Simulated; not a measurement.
# Nb3Ga2: one candidate structure, part 2 of 3

Aim: relax Nb3Ga2 from this start, Mg3P2 type (Pn-3m, No. 224), and see where it ends.

DFT PBE, scalar-relativistic, plane waves, PAW. The steps go on from the part before.

## (3) Rough relaxation on the coarse mesh (candidate A)

input.yaml reads:

```yaml
crystal:
  lattice:
    - [5.6441795799, 0.0, 0.0]
    - [0.0, 5.6441795799, 0.0]
    - [0.0, 0.0, 5.6441795799]
  atoms:
    - { symbol: Nb, position: [0.0, 0.5, 0.5] }
    - { symbol: Nb, position: [0.0, 0.5, 0.0] }
    - { symbol: Nb, position: [0.5, 0.0, 0.5] }
    - { symbol: Nb, position: [0.0, 0.0, 0.5] }
    - { symbol: Nb, position: [0.5, 0.0, 0.0] }
    - { symbol: Nb, position: [0.5, 0.5, 0.0] }
    - { symbol: Ga, position: [0.25, 0.25, 0.25] }
    - { symbol: Ga, position: [0.25, 0.75, 0.75] }
    - { symbol: Ga, position: [0.75, 0.75, 0.25] }
    - { symbol: Ga, position: [0.75, 0.25, 0.75] }
basis:
  ecutwfc: 420
kpoints:
  mp_grid: { grid: [4, 4, 4] }
hamiltonian:
  xc: pbe
scf:
  occupations: { method: gaussian, width: 0.1 }
  lower_state_search: "off"
output:
  forces: true
  stress: true
  eigenvalues: true
relax:
  adjacent_minimum: "off"
  f_tol: 0.04
  max_steps: 70
  cell: { stress_tol: 0.4 }
```

The run is started by

```bash
$ dft run input.yaml --threads 1 --pin off --max-ram 2560MiB --backend cpu --events-out ev --progress --plain --runs-dir out
```

What it wrote:

```text
Warning: RAYON_NUM_THREADS=1 ignored (pool sized by the plan → 1); use --threads N
Engine: dft, aarch64-unknown-linux-gnu
Pseudopotentials: kind: paw
Pseudopotential: Nb, paw, valence charge 13, recommended cutoff 420 eV (normal), Nb.paw
Pseudopotential: Ga, paw, valence charge 13, recommended cutoff 420 eV (normal), Ga.paw
Functional definition: PBE
  parameter kappa = 0.804
  parameter beta = 0.06672455060314922
  exchange = pbe_x(kappa = kappa, mu = beta*pi^2/3)
  correlation = pbe_c(beta = beta)
Crystal: 10 atoms, lattice volume = 179.805 Å³
Basis set: ecut = 420 eV, 3431 PW (Γ), exchange–correlation on 80×80×80 points (8 copies of the dense FFT grid, shifted against one another)
Bands: 78, of which v1, the nominal top of the filled ones, is band 65 counted from 1 (64 counted from 0)
Symmetry: 48 space group operations
Space group: Pn-3m (ITA 224), of the structure as read, at distance tolerance 5.6e-5 Å
k-points: 10 of 64
Non-local potential: Nb, projectors of the file, l = 0: 3, l = 1: 2, l = 2: 2, l = 3: 1
Non-local potential: Ga, projectors of the file, l = 0: 2, l = 1: 2, l = 2: 3, l = 3: 1
PAW form: soft (Blöchl's): semilocal exchange-correlation on the pseudo side does not see the compensation charge
PAW one-centre angular grid: Nb, 590 points (default); XC on 64 Gauss nodes
PAW one-centre angular grid: Ga, 590 points (default); XC on 64 Gauss nodes
Initial density: superposition of atomic densities (neutral atoms: chi_scale 0, normalization atom), corrected by the library's trained network
Initial wavefunctions: pseudopotential atomic-orbital guess
Functional: x = pbe(κ = 0.804, μ = 0.2195149727645171), c = pbe(β = 0.06672455060314922)
SCF iter   1: F=—  HF=-42435.242754 eV  |F-HF|=—  |Δ(HF+E_count)|=         —  Δρ=5.76e-3  dr2=3.87e-2  ethr=1.77e-3  ⟨swp⟩=5.5  Hψ=2869  notcnv=0
preconditioner: auto → Kerker (q_TF=auto, 2.585 Å⁻¹)  [metal: Δε(μ)=0.038 eV  Ē_g=10.098 eV  σ=0.100 eV  W_gap=0.21  n_scr=56 (ndim 8)  ℏωp=25.1 eV  f_vac=0.002  D(μ)=8.65/eV (n_scr^D=80)]
SCF iter   2: F=—  HF=-42435.240493 eV  |F-HF|=—  |Δ(HF+E_count)|=   2.26e-3  Δρ=3.53e-3  dr2=1.59e-2  ethr=2.98e-5  ⟨swp⟩=1.4  Hψ=973  notcnv=0
SCF iter   3: F=—  HF=-42435.239687 eV  |F-HF|=—  |Δ(HF+E_count)|=   8.07e-4  Δρ=8.21e-4  dr2=9.95e-4  ethr=1.22e-5  ⟨swp⟩=3.0  Hψ=1228  notcnv=0
SCF iter   4: F=—  HF=-42435.239336 eV  |F-HF|=—  |Δ(HF+E_count)|=   3.50e-4  Δρ=3.73e-4  dr2=3.51e-4  ethr=7.65e-7  ⟨swp⟩=2.0  Hψ=989  notcnv=0
SCF iter   5: F=—  HF=-42435.239286 eV  |F-HF|=—  |Δ(HF+E_count)|=   4.98e-5  Δρ=1.12e-4  dr2=3.31e-5  ethr=2.70e-7  ⟨swp⟩=2.6  Hψ=1131  notcnv=0
SCF iter   6: F=—  HF=-42435.239240 eV  |F-HF|=—  |Δ(HF+E_count)|=   4.64e-5  Δρ=3.45e-5  dr2=2.25e-6  ethr=2.54e-8  ⟨swp⟩=2.0  Hψ=933  notcnv=0
SCF iter   7: F=-42435.239240 eV  HF=-42435.239240 eV  |F-HF|=1.66e-8  |Δ(HF+E_count)|=   2.85e-7  Δρ=5.53e-6  dr2=5.66e-8  ethr=7.69e-11  ⟨swp⟩=7.2  Hψ=3428  notcnv=0
SCF 1 converged in 7 iterations: F = -42435.239240 eV  dr2 = 5.66e-8
relax step   1: F+E_penalty+E_count = -42435.23924025 eV  Δ(F+E_penalty+E_count) = +0.000e0 eV  max|allowed force component| = 3.050e-18 eV/Å  Δτ_max = 0.0000 Å  P = +35.261 GPa  Ω = 179.805 Å³  (7 SCF iters, dr2 threshold 1.00e-7 eV, accepted)
Crystal: 10 atoms, lattice volume = 207.405 Å³
Basis set: ecut = 420 eV, 3959 PW (Γ), exchange–correlation on 80×80×80 points (8 copies of the dense FFT grid, shifted against one another)
Initial density: handed on by an earlier stage of this run
Initial wavefunctions: those handed on with the density
iter 1 solved again at ethr=1.80e-4 eV; its pass at ethr=3.10e-3 eV (dr2=2.34e-1 eV) is discarded
SCF iter   1: F=—  HF=-42438.854004 eV  |F-HF|=—  |Δ(HF+E_count)|=         —  Δρ=1.05e-2  dr2=2.31e-1  ethr=1.80e-4  ⟨swp⟩=1.1  Hψ=4078  notcnv=0
preconditioner: auto → Kerker (q_TF=auto, 2.524 Å⁻¹)  [metal: Δε(μ)=0.027 eV  Ē_g=9.745 eV  σ=0.100 eV  W_gap=0.15  n_scr=56 (ndim 8)  ℏωp=23.3 eV  f_vac=0.008  D(μ)=11.51/eV (n_scr^D=92)]
SCF iter   2: F=—  HF=-42438.815980 eV  |F-HF|=—  |Δ(HF+E_count)|=   3.80e-2  Δρ=5.36e-3  dr2=7.81e-2  ethr=1.78e-4  ⟨swp⟩=1.9  Hψ=1143  notcnv=0
SCF iter   3: F=—  HF=-42438.798213 eV  |F-HF|=—  |Δ(HF+E_count)|=   1.78e-2  Δρ=2.03e-3  dr2=1.08e-2  ethr=6.01e-5  ⟨swp⟩=2.0  Hψ=1178  notcnv=0
SCF iter   4: F=—  HF=-42438.793284 eV  |F-HF|=—  |Δ(HF+E_count)|=   4.93e-3  Δρ=1.04e-3  dr2=3.74e-3  ethr=8.33e-6  ⟨swp⟩=2.1  Hψ=1233  notcnv=0
SCF iter   5: F=—  HF=-42438.792777 eV  |F-HF|=—  |Δ(HF+E_count)|=   5.07e-4  Δρ=2.81e-4  dr2=4.56e-4  ethr=2.88e-6  ⟨swp⟩=2.6  Hψ=1199  notcnv=0
SCF iter   6: F=—  HF=-42438.792981 eV  |F-HF|=—  |Δ(HF+E_count)|=   2.04e-4  Δρ=9.71e-5  dr2=2.98e-5  ethr=3.50e-7  ⟨swp⟩=2.0  Hψ=1130  notcnv=0
SCF iter   7: F=—  HF=-42438.792993 eV  |F-HF|=—  |Δ(HF+E_count)|=   1.19e-5  Δρ=2.55e-5  dr2=2.08e-6  ethr=2.29e-8  ⟨swp⟩=2.0  Hψ=1193  notcnv=0
SCF iter   8: F=-42438.792994 eV  HF=-42438.792994 eV  |F-HF|=3.44e-8  |Δ(HF+E_count)|=   1.38e-6  Δρ=9.27e-6  dr2=3.14e-7  ethr=7.69e-10  ⟨swp⟩=6.1  Hψ=3370  notcnv=0
SCF 2 converged in 8 iterations: F = -42438.792994 eV  dr2 = 3.14e-7
relax step   2: F+E_penalty+E_count = -42438.79299396 eV  Δ(F+E_penalty+E_count) = -3.554e0 eV  max|allowed force component| = 9.686e-18 eV/Å  Δτ_max = 0.0000 Å  P = +8.915 GPa  Ω = 207.405 Å³  energy of the carried Pulay correction = -7.089e-3 eV  (8 SCF iters, dr2 threshold 1.00e-6 eV, accepted)
Crystal: 10 atoms, lattice volume = 218.747 Å³
Basis set: ecut = 420 eV, 4337 PW (Γ), exchange–correlation on 80×80×80 points (8 copies of the dense FFT grid, shifted against one another)
iter 1 solved again at ethr=1.66e-5 eV; its pass at ethr=3.10e-3 eV (dr2=2.16e-2 eV) is discarded
SCF iter   1: F=—  HF=-42439.175971 eV  |F-HF|=—  |Δ(HF+E_count)|=         —  Δρ=3.46e-3  dr2=2.31e-2  ethr=1.66e-5  ⟨swp⟩=1.8  Hψ=3839  notcnv=0
preconditioner: auto → Kerker (q_TF=auto, 2.502 Å⁻¹)  [metal: Δε(μ)=0.023 eV  Ē_g=9.423 eV  σ=0.100 eV  W_gap=0.13  n_scr=56 (ndim 8)  ℏωp=22.7 eV  f_vac=0.008  D(μ)=12.14/eV (n_scr^D=122)]
SCF iter   2: F=—  HF=-42439.172427 eV  |F-HF|=—  |Δ(HF+E_count)|=   3.54e-3  Δρ=1.96e-3  dr2=9.45e-3  ethr=1.66e-5  ⟨swp⟩=1.0  Hψ=780  notcnv=0
SCF iter   3: F=—  HF=-42439.170364 eV  |F-HF|=—  |Δ(HF+E_count)|=   2.06e-3  Δρ=4.11e-4  dr2=6.06e-4  ethr=7.27e-6  ⟨swp⟩=2.0  Hψ=1180  notcnv=0
SCF iter   4: F=—  HF=-42439.170411 eV  |F-HF|=—  |Δ(HF+E_count)|=   4.68e-5  Δρ=3.97e-4  dr2=4.17e-4  ethr=4.66e-7  ⟨swp⟩=3.1  Hψ=1617  notcnv=0
SCF iter   5: F=—  HF=-42439.170356 eV  |F-HF|=—  |Δ(HF+E_count)|=   5.48e-5  Δρ=1.35e-4  dr2=9.62e-5  ethr=3.21e-7  ⟨swp⟩=2.0  Hψ=1162  notcnv=0
SCF iter   6: F=—  HF=-42439.170345 eV  |F-HF|=—  |Δ(HF+E_count)|=   1.18e-5  Δρ=6.36e-5  dr2=1.84e-5  ethr=7.40e-8  ⟨swp⟩=2.0  Hψ=967  notcnv=0
SCF iter   7: F=—  HF=-42439.170345 eV  |F-HF|=—  |Δ(HF+E_count)|=   3.05e-7  Δρ=1.63e-5  dr2=1.10e-6  ethr=1.42e-8  ⟨swp⟩=2.0  Hψ=988  notcnv=0
SCF iter   8: F=-42439.170345 eV  HF=-42439.170345 eV  |F-HF|=3.81e-8  |Δ(HF+E_count)|=   3.42e-7  Δρ=5.76e-6  dr2=7.63e-8  ethr=7.69e-10  ⟨swp⟩=5.9  Hψ=3116  notcnv=0
SCF 3 converged in 8 iterations: F = -42439.170345 eV  dr2 = 7.63e-8
relax step   3: F+E_penalty+E_count = -42439.17034522 eV  Δ(F+E_penalty+E_count) = -3.774e-1 eV  max|allowed force component| = 8.211e-18 eV/Å  Δτ_max = 0.0000 Å  P = +2.108 GPa  Ω = 218.747 Å³  energy of the carried Pulay correction = -9.719e-3 eV  (8 SCF iters, dr2 threshold 1.00e-6 eV, accepted)
Crystal: 10 atoms, lattice volume = 222.514 Å³
Basis set: ecut = 420 eV, 4385 PW (Γ), exchange–correlation on 80×80×80 points (8 copies of the dense FFT grid, shifted against one another)
iter 1 solved again at ethr=1.86e-6 eV; its pass at ethr=3.10e-3 eV (dr2=2.42e-3 eV) is discarded
SCF iter   1: F=—  HF=-42439.196593 eV  |F-HF|=—  |Δ(HF+E_count)|=         —  Δρ=1.07e-3  dr2=2.22e-3  ethr=1.86e-6  ⟨swp⟩=2.0  Hψ=3797  notcnv=0
preconditioner: auto → Kerker (q_TF=auto, 2.495 Å⁻¹)  [metal: Δε(μ)=0.030 eV  Ē_g=9.344 eV  σ=0.100 eV  W_gap=0.17  n_scr=56 (ndim 8)  ℏωp=22.5 eV  f_vac=0.008  D(μ)=12.40/eV (n_scr^D=122)]
SCF iter   2: F=—  HF=-42439.196259 eV  |F-HF|=—  |Δ(HF+E_count)|=   3.34e-4  Δρ=6.19e-4  dr2=9.24e-4  ethr=1.71e-6  ⟨swp⟩=1.0  Hψ=780  notcnv=0
SCF iter   3: F=—  HF=-42439.196360 eV  |F-HF|=—  |Δ(HF+E_count)|=   1.00e-4  Δρ=1.17e-4  dr2=5.26e-5  ethr=7.10e-7  ⟨swp⟩=2.0  Hψ=1169  notcnv=0
SCF iter   4: F=—  HF=-42439.196336 eV  |F-HF|=—  |Δ(HF+E_count)|=   2.32e-5  Δρ=1.19e-4  dr2=3.73e-5  ethr=4.05e-8  ⟨swp⟩=3.6  Hψ=1680  notcnv=0
SCF iter   5: F=—  HF=-42439.196332 eV  |F-HF|=—  |Δ(HF+E_count)|=   4.81e-6  Δρ=3.65e-5  dr2=7.94e-6  ethr=2.87e-8  ⟨swp⟩=2.0  Hψ=1122  notcnv=0
SCF iter   6: F=—  HF=-42439.196331 eV  |F-HF|=—  |Δ(HF+E_count)|=   8.40e-7  Δρ=1.67e-5  dr2=1.36e-6  ethr=6.11e-9  ⟨swp⟩=2.0  Hψ=978  notcnv=0
SCF iter   7: F=-42439.196331 eV  HF=-42439.196331 eV  |F-HF|=1.24e-8  |Δ(HF+E_count)|=   9.62e-8  Δρ=4.64e-6  dr2=7.68e-8  ethr=7.69e-10  ⟨swp⟩=4.4  Hψ=2682  notcnv=0
SCF 4 converged in 7 iterations: F = -42439.196331 eV  dr2 = 7.68e-8
relax step   4: F+E_penalty+E_count = -42439.19633078 eV  Δ(F+E_penalty+E_count) = -2.599e-2 eV  max|allowed force component| = 5.956e-18 eV/Å  Δτ_max = 0.0000 Å  P = +0.201 GPa  Ω = 222.514 Å³  energy of the carried Pulay correction = -1.056e-2 eV  (7 SCF iters, dr2 threshold 1.00e-6 eV, accepted)
Basis set: ecut = 420 eV, 4385 PW (Γ), exchange–correlation on 90×90×90 points (8 copies of the dense FFT grid, shifted against one another)
Initial wavefunctions: pseudopotential atomic-orbital guess (no wavefunctions were taken with the density)
iter 1 solved again at ethr=1.35e-7 eV; its pass at ethr=3.10e-3 eV (dr2=1.75e-4 eV) is discarded
SCF iter   1: F=—  HF=-42439.177712 eV  |F-HF|=—  |Δ(HF+E_count)|=         —  Δρ=1.60e-3  dr2=1.74e-4  ethr=1.35e-7  ⟨swp⟩=3.2  Hψ=4875  notcnv=0
preconditioner: auto → Kerker (q_TF=auto, 2.495 Å⁻¹)  [metal: Δε(μ)=0.031 eV  Ē_g=9.335 eV  σ=0.100 eV  W_gap=0.18  n_scr=56 (ndim 8)  ℏωp=22.5 eV  f_vac=0.007  D(μ)=12.38/eV (n_scr^D=122)]
SCF iter   2: F=—  HF=-42439.204199 eV  |F-HF|=—  |Δ(HF+E_count)|=   2.65e-2  Δρ=8.19e-4  dr2=4.30e-5  ethr=1.33e-7  ⟨swp⟩=2.6  Hψ=1208  notcnv=0
SCF iter   3: F=—  HF=-42439.212341 eV  |F-HF|=—  |Δ(HF+E_count)|=   8.14e-3  Δρ=1.91e-4  dr2=4.05e-6  ethr=3.31e-8  ⟨swp⟩=2.0  Hψ=1182  notcnv=0
SCF iter   4: F=—  HF=-42439.212651 eV  |F-HF|=—  |Δ(HF+E_count)|=   3.10e-4  Δρ=2.82e-5  dr2=1.01e-6  ethr=3.11e-9  ⟨swp⟩=2.0  Hψ=1184  notcnv=0
SCF iter   5: F=—  HF=-42439.212658 eV  |F-HF|=—  |Δ(HF+E_count)|=   6.43e-6  Δρ=8.80e-6  dr2=3.84e-7  ethr=7.76e-10  ⟨swp⟩=2.5  Hψ=1094  notcnv=0
SCF iter   6: F=—  HF=-42439.212658 eV  |F-HF|=—  |Δ(HF+E_count)|=   2.17e-7  Δρ=3.69e-6  dr2=8.92e-8  ethr=2.96e-10  ⟨swp⟩=2.1  Hψ=977  notcnv=0
SCF iter   7: F=-42439.212658 eV  HF=-42439.212658 eV  |F-HF|=7.42e-10  |Δ(HF+E_count)|=   1.59e-8  Δρ=9.76e-7  dr2=5.80e-9  ethr=4.92e-12  ⟨swp⟩=3.0  Hψ=2811  notcnv=0
SCF 5 converged in 7 iterations: F = -42439.212658 eV  dr2 = 5.80e-9
relax step   5: F+E_penalty+E_count = -42439.21265785 eV  Δ(F+E_penalty+E_count) = -1.633e-2 eV  max|allowed force component| = 6.100e-18 eV/Å  Δτ_max = 0.0000 Å  P = +0.303 GPa  Ω = 222.514 Å³  stress off target by 3.03e-1 GPa  SCF on the basis re-selected at this cell (its energy is not comparable with the rows above)  (7 SCF iters)
basis re-selected at this cell: Δ(F+E_penalty+E_count) = -1.633e-2 eV, ΔP = +0.103 GPa vs the last step (what re-selecting the basis moved, of the pressure what is left beyond the Pulay correction that the steps carried, after the strain that the cell walked since its last selection, with what the two solves' SCF thresholds leave and, on support functions, any second-order correction that the steps lacked; it is no measure of the basis error at this ecutwfc). The dense FFT grid was sized anew with the basis: this SCF ran on 45×45×45 points, the steps before it on 40×40×40, so part of this shift can come from that change (see relax.cell in the input reference). This SCF's stress stands 3.03e-1 GPa from its target on what of the cell is left free (relax.cell.stress_tol is 4.00e-1 GPa) and its largest allowed force component is 6.10e-18 eV/Å (relax.f_tol is 4.00e-2 eV/Å): within both
SCF converged after 7 iterations
Free energy (F): -42439.212658 eV
Harris-Foulkes:  -42439.212658 eV  (|F-HF|=7.42e-10)
Internal energy: -42439.150816 eV  (E = F + TS)
E sigma→0 (E₀):  -42439.181737 eV
Entropy (-TS):   -0.061842 eV (-6.184 meV/atom)
Fermi energy:    11.103732 eV
--- Per-component energies (eV) ---
  E_band       = -1002.367083
  E_kinetic    = 2815.919029
  E_local      = -14183.358142  (includes V_loc(G=0)·N_el)
  E_nonlocal   = 2403.358840
  E_hartree    = 5858.110054
  E_xc         = -1325.566834
  E_vxc        = -1503.417185  (∫ρ·V_xc dr)
  E_paw        = -26373.557349  (= ΣΔE_a)
  E_vpaw       = -2251.093446  (= ΣTr[D̂ρ^β])
  E_aug_tail   = -0.000398  (compensation charges beyond the density's cutoff)
  E_ewald      = -11634.056017
  E_smearing   = -0.061842  (= −TS)
  E_closure    = -0.000000  (closes the sum)
  Σ components = -42439.212658   (vs F -42439.212658, Δ=0.00e0)
--- Forces (eV/Å), atoms counted from 1 ---
  atom   1  Nb     0.00000000     0.00000000     0.00000000
  atom   2  Nb    -0.00000000     0.00000000    -0.00000000
  atom   3  Nb     0.00000000    -0.00000000     0.00000000
  atom   4  Nb    -0.00000000    -0.00000000     0.00000000
  atom   5  Nb    -0.00000000    -0.00000000    -0.00000000
  atom   6  Nb     0.00000000     0.00000000     0.00000000
  atom   7  Ga    -0.00000000     0.00000000    -0.00000000
  atom   8  Ga     0.00000000    -0.00000000     0.00000000
  atom   9  Ga    -0.00000000    -0.00000000    -0.00000000
  atom  10  Ga     0.00000000     0.00000000     0.00000000
  max |Σ_I F_I| component: 1.73e-18 eV/Å
--- Stress (GPa, compression-positive) ---
        0.303495       0.000000      -0.000000
        0.000000       0.303495      -0.000000
       -0.000000      -0.000000       0.303495
  P = ⅓ Tr σ = 0.3035 GPa (3.035 kbar)
--- Band table (eV; the first three rows and the last of 10) ---
  k-point 0: bands = ["-43.9219", "-43.8939", "-43.8939", "-43.8411", "-43.8411", "-43.8155", "-20.1846", "-20.1846", "-20.1846", "-20.1422", "-20.1422", "-20.1422", "-20.0934", "-20.0934", "-20.0934", "-20.0631", "-20.0631", "-20.0631", "-19.6007", "-19.6007", "-19.6007", "-19.5963", "-19.5963", "-19.5963", "-3.0174", "-3.0174", "-3.0001", "-3.0001", "-3.0001", "-2.9879", "-2.9857", "-2.9857", "-2.9857", "-2.9654", "-2.9654", "-2.9654", "-2.9428", "-2.9428", "-2.9277", "-2.9277", "-2.9277", "-2.9198", "-2.9198", "-2.9198", "3.2575", "5.1628", "5.1628", "5.1628", "7.3285", "7.3285", "8.1495", "8.5006", "8.5006", "8.5006", "9.3006", "9.3006", "9.5369", "10.0875", "10.0875", "10.0875", "10.1738", "10.6749", "10.6749", "10.6749", "12.0065", "12.0065", "12.0155", "12.0155", "12.0155", "12.4182", "12.4182", "12.4182", "12.5480", "12.5480", "13.2372", "13.2372", "13.2372", "13.5377"]
  k-point 1: bands = ["-43.9168", "-43.8969", "-43.8862", "-43.8488", "-43.8384", "-43.8204", "-20.1769", "-20.1769", "-20.1445", "-20.1445", "-20.1370", "-20.0952", "-20.0924", "-20.0924", "-20.0692", "-20.0692", "-20.0655", "-20.0317", "-19.6826", "-19.6791", "-19.6009", "-19.6009", "-19.5967", "-19.5967", "-3.0152", "-3.0123", "-3.0030", "-2.9985", "-2.9985", "-2.9900", "-2.9873", "-2.9873", "-2.9834", "-2.9675", "-2.9626", "-2.9626", "-2.9413", "-2.9395", "-2.9307", "-2.9290", "-2.9290", "-2.9233", "-2.9210", "-2.9210", "3.4983", "4.8384", "5.1760", "5.1760", "7.4183", "7.7153", "8.2339", "8.3622", "8.7228", "8.7228", "9.1478", "9.5426", "9.6830", "9.8192", "9.8192", "10.0575", "10.1688", "10.5881", "10.8027", "10.8027", "11.2630", "11.4679", "11.4679", "11.9547", "12.1660", "12.3710", "12.4462", "12.5621", "12.6332", "12.6332", "13.1040", "13.1040", "13.1353", "13.4416"]
  k-point 2: bands = ["-43.9057", "-43.9057", "-43.8676", "-43.8676", "-43.8306", "-43.8306", "-20.1638", "-20.1638", "-20.1530", "-20.1530", "-20.1027", "-20.1027", "-20.0848", "-20.0848", "-20.0809", "-20.0809", "-19.8767", "-19.8767", "-19.8716", "-19.8716", "-19.6012", "-19.6012", "-19.5971", "-19.5971", "-3.0094", "-3.0094", "-3.0008", "-3.0008", "-2.9962", "-2.9962", "-2.9897", "-2.9897", "-2.9742", "-2.9742", "-2.9594", "-2.9594", "-2.9368", "-2.9368", "-2.9315", "-2.9315", "-2.9311", "-2.9311", "-2.9220", "-2.9220", "4.1249", "4.1249", "5.1893", "5.1893", "7.7514", "7.7514", "8.5673", "8.5673", "9.0449", "9.0449", "9.2161", "9.2161", "9.3472", "9.3472", "10.1288", "10.1288", "10.1416", "10.1416", "10.6512", "10.6512", "11.3797", "11.3797", "11.6283", "11.6283", "11.9556", "11.9556", "12.3403", "12.3403", "12.8772", "12.8772", "12.9092", "12.9092", "13.1345", "13.1345"]
  k-point 9: bands = ["-43.8682", "-43.8682", "-43.8682", "-43.8679", "-43.8679", "-43.8679", "-20.1189", "-20.1000", "-20.0872", "-20.0872", "-20.0848", "-20.0848", "-19.8921", "-19.8921", "-19.8921", "-19.8798", "-19.8798", "-19.8798", "-19.8728", "-19.8728", "-19.8728", "-19.8705", "-19.8705", "-19.8705", "-3.0129", "-3.0129", "-3.0129", "-2.9966", "-2.9966", "-2.9966", "-2.9854", "-2.9854", "-2.9782", "-2.9611", "-2.9611", "-2.9611", "-2.9314", "-2.9314", "-2.9314", "-2.9305", "-2.9305", "-2.9263", "-2.9263", "-2.9263", "4.7678", "4.7678", "4.7678", "4.8574", "8.0905", "8.0905", "8.0905", "8.7709", "9.2421", "9.2421", "9.2421", "9.6965", "9.6965", "10.1174", "10.1174", "10.1174", "10.8683", "10.8683", "10.8683", "11.2064", "11.2064", "11.2064", "11.5731", "11.5731", "11.8094", "11.8094", "11.8094", "11.9777", "11.9777", "11.9777", "11.9989", "11.9989", "11.9989", "12.0511"]
--- Relaxed structure (4 steps of the walk, 4 accepted, 1 SCFs on fresh bases) ---
  F+E_penalty+E_count = -42439.21265785 eV   max|allowed force component| = 6.100e-18 eV/Å   (the final SCF, on the basis selected at the relaxed cell)
  cell:  # Å, volume = 222.5138 Å³
    - [6.0597164269688735, 1.7333369499485123e-33, 2.0543252740130515e-33]
    - [7.0617431294198645e-34, 6.0597164269688735, 0.0]
    - [1.0271626370065259e-33, 0.0, 6.0597164269688735]
  atoms:
    - { symbol: Nb, position: [3.188621359942772e-35, 0.49999999999999994, 0.49999999999999994] }
    - { symbol: Nb, position: [2.0512077836361634e-35, 0.49999999999999994, 5.4751655940628835e-34] }
    - { symbol: Nb, position: [0.49999999999999994, -4.620742653745595e-35, 0.49999999999999994] }
    - { symbol: Nb, position: [-1.9297397334369632e-35, -1.0876517323431935e-34, 0.49999999999999994] }
    - { symbol: Nb, position: [0.49999999999999994, 4.9761843963413936e-36, -5.671487453741871e-34] }
    - { symbol: Nb, position: [0.49999999999999994, 0.49999999999999994, -2.1190228747015358e-35] }
    - { symbol: Ga, position: [0.24999999999999997, 0.24999999999999997, 0.24999999999999997] }
    - { symbol: Ga, position: [0.24999999999999997, 0.7499999999999999, 0.7499999999999999] }
    - { symbol: Ga, position: [0.7499999999999999, 0.7499999999999999, 0.24999999999999997] }
    - { symbol: Ga, position: [0.7499999999999999, 0.24999999999999997, 0.7499999999999999] }
```

It took 65 s on 1 thread of Arm Neoverse V1, shared host; peak memory 0.54 GiB.

Step by step:

| step | energy from step 1 (eV/cell) | largest force component (eV/Å) | pressure (GPa) | volume (Å³) |
| --- | --- | --- | --- | --- |
| 1 | 0.0000 | 0.0000 | 35.26 | 179.81 |
| 2 | -3.5538 | 0.0000 | 8.92 | 207.40 |
| 3 | -3.9311 | 0.0000 | 2.11 | 218.75 |
| 4 | -3.9571 | 0.0000 | 0.20 | 222.51 |
| 5 | -3.9734 | 0.0000 | 0.30 | 222.51 |

Step 1 is the start. Step 5 repeats the geometry before it on a plane-wave basis chosen anew for that cell, so its energy need not be comparable with the rows above.

|  | before | after | change |
| --- | --- | --- | --- |
| a (Å) | 5.644 | 6.060 | +7.4 % |
| b (Å) | 5.644 | 6.060 | +7.4 % |
| c (Å) | 5.644 | 6.060 | +7.4 % |
| volume (Å³/atom) | 17.98 | 22.25 | +23.8 % |
| shortest distance (Å) | 2.444 | 2.624 | +7.4 % |
| space group (0.01 Å) | Pn-3m | Pn-3m | same |

The run keeps the 48 symmetry operations of the start, so it could not have lowered the symmetry.

[end of part 2 of 3]
